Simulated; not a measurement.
# CH4ClFOSi (SMILES C[Si](O)(F)Cl): B2PLYP/def2-SVP

Aim: the vertical ionisation energy of CH4ClFOSi at B2PLYP/def2-SVP, from 2 runs. 

The results are computed with an electronic-structure code.

118 further runs of the same task are left out: 118 set aside as unsound or not needed.

**1. The system as given**

CH4ClFOSi has 9 atoms, charge 0, and is taken as a singlet. As SMILES, `C[Si](O)(F)Cl`. Geometry: relaxed at PBE0-D4/def2-TZVP. This is one conformer, not always the lowest.

Bond lengths: C1–Si2 1.834 Å, Si2–O3 1.623 Å, Si2–F4 1.591 Å, Si2–Cl5 2.049 Å, C1–H6 1.091 Å, C1–H7 1.091 Å, C1–H8 1.092 Å, O3–H9 0.958 Å. Some angles: C1–Si2–O3 109.4°, C1–Si2–F4 110.3°, C1–Si2–Cl5 112.0°, O3–Si2–F4 109.9°, O3–Si2–Cl5 110.0°, F4–Si2–Cl5 105.2°, Si2–C1–H6 110.4°, Si2–C1–H7 110.5°, Si2–C1–H8 110.0°, Si2–O3–H9 119.2°.

**2. A single-point energy at B2PLYP/def2-SVP**

The input, input.yaml:

```yaml
crystal:
  periodic: [false, false, false]
  atoms:
    - {symbol: C, position_ang: [-1.142400, -0.178600, 0.512200]}
    - {symbol: Si, position_ang: [0.561300, 0.218400, -0.038000]}
    - {symbol: O, position_ang: [1.048100, -0.886600, -1.122500]}
    - {symbol: F, position_ang: [1.553300, 0.230300, 1.206200]}
    - {symbol: Cl, position_ang: [0.689400, 2.097500, -0.845100]}
    - {symbol: H, position_ang: [-1.833600, -0.141900, -0.331500]}
    - {symbol: H, position_ang: [-1.476300, 0.534700, 1.267700]}
    - {symbol: H, position_ang: [-1.171800, -1.182300, 0.942400]}
    - {symbol: H, position_ang: [1.860700, -0.738000, -1.608600]}
basis:
  gaussian: {orbitals: def2-SVP}
hamiltonian: {xc: {name: B2PLYP}}
correlation: {frozen_orbitals: {C: 1, Cl: 5, F: 1, H: 0, O: 1, Si: 5}}
accuracy: high
output: {orbitals: {seedname: orbitals}}
```

Run with:

```console
$ dft run input.yaml --threads 1 --pin off --max-ram 3480MiB --events-out events.jsonl --progress --plain --runs-dir runs
```

Log:

```text
Warning: RAYON_NUM_THREADS=1 ignored (pool sized by the plan → 1); use --threads N
Functional definition: B2PLYP
  name "B2PLYP"
  parameter a = 0.53
  parameter c = 0.27
  exchange = (1 - a)*b88_x + a*exact_x
  correlation = (1 - c)*lyp_c + c*(mp2_os + mp2_ss)
2120 factors; integrals over basis functions are off by at most 8.4e-9 eV
mean field evaluation 1: about -26235.4367 eV, gradient 5.4e1 eV
mean field evaluation 2: about -26235.7891 eV, gradient 5.5e1 eV
mean field evaluation 4: about -26241.2271 eV, gradient 4.7e0 eV
mean field evaluation 8: about -26241.2959 eV, gradient 3.1e-1 eV
mean field evaluation 16: about -26241.2961 eV, gradient 5.4e-5 eV
mean field -26241.29610075 eV, -964.3498447132 hartree, gradient 5.9e-8 eV, S^2 0.000000; 0 other end points of the search recorded, 0 dependent functions left out
13 core orbitals not correlated: weight in the atoms' cores, before any rotation towards them, 1.000 or more for the frozen orbitals, at most 0.000 for the correlated occupied ones
reference -26241.29612428 eV, -964.3498455781 hartree; 16, 16 occupied and 69, 69 virtual orbitals, 2120 factors
second order -24.23457679 eV of doubles, -0.00000000 eV of singles
Total energy: -26247.83946002 eV, -964.5903087310 hartree
```

Wall time 13 s (1 thread of Arm Neoverse V2, shared host); peak memory 0.36 GiB.

**3. The doublet cation, same level**

input.yaml: that of step 2 with these lines changed.

```diff
@@ -1 +1,3 @@
+basis:
+  gaussian: {orbitals: def2-SVP}
 crystal:
@@ -12,4 +14,4 @@
     - {symbol: H, position_ang: [1.860700, -0.738000, -1.608600]}
-basis:
-  gaussian: {orbitals: def2-SVP}
+total_charge: 1
+magnetization: {spin_polarized: true, initial_magnetization: 1}
 hamiltonian: {xc: {name: B2PLYP}}
```

Run with:

```console
$ dft run input.yaml --threads 1 --pin off --max-ram 3480MiB --events-out events.jsonl --progress --plain --runs-dir runs
```

Log:

```text
Warning: RAYON_NUM_THREADS=1 ignored (pool sized by the plan → 1); use --threads N
[... 6 set-up lines as earlier in the session ...]
2120 factors; integrals over basis functions are off by at most 8.4e-9 eV
mean field evaluation 1: about -26218.0136 eV, gradient 5.5e1 eV
mean field evaluation 2: about -26218.0760 eV, gradient 5.5e1 eV
mean field evaluation 4: about -26228.1289 eV, gradient 1.8e1 eV
mean field evaluation 8: about -26229.6703 eV, gradient 6.0e-1 eV
mean field evaluation 16: about -26229.7117 eV, gradient 8.6e-2 eV
mean field evaluation 32: about -26229.7134 eV, gradient 3.5e-5 eV
mean field evaluation 64: about -26229.7134 eV, gradient 7.5e-2 eV
mean field evaluation 96: about -26229.7130 eV, gradient 2.0e-1 eV
mean field -26229.71342791 eV, -963.9241893374 hartree, gradient 2.3e-8 eV, S^2 0.760988; 8 other end points of the search recorded, 0 dependent functions left out
13 core orbitals not correlated: weight in the atoms' cores, before any rotation towards them, 1.000 or more for the frozen orbitals, at most 0.000 for the correlated occupied ones
reference -26229.71345148 eV, -963.9241902037 hartree; 16, 15 occupied and 69, 70 virtual orbitals, 2120 factors
second order -24.26387118 eV of doubles, -0.00000000 eV of singles
Total energy: -26236.26469670 eV, -964.1649440250 hartree
```

It took 57 s on 1 thread of Arm Neoverse V2, shared host; peak memory 0.72 GiB.

**4. Outcome**

Level: B2PLYP/def2-SVP, 13 core orbitals frozen.

| quantity | value |
| --- | --- |
| singlet CH4ClFOSi: total energy | -964.59031 Eh |
| singlet CH4ClFOSi: HOMO energy (SCF part's orbitals) | -10.39 eV |
| singlet CH4ClFOSi: LUMO energy (SCF part's orbitals) | 2.33 eV |
| singlet CH4ClFOSi: HOMO–LUMO gap (SCF part's orbitals) | 12.72 eV |
| doublet cation: total energy | -964.16494 Eh |
| doublet cation: HOMO energy (SCF part's orbitals) (highest over α and β) | -16.85 eV |
| doublet cation: LUMO energy (SCF part's orbitals) (lowest over α and β) | -12.75 eV |
| doublet cation: ⟨S²⟩ | 0.761 |
| vertical ionisation energy (to the doublet cation) | 11.575 eV |

What this shows: The vertical ionisation energy comes to 11.57 eV (1117 kJ/mol). The negative HOMO energy of the first species, 10.39 eV, lies 1.19 eV below that difference.
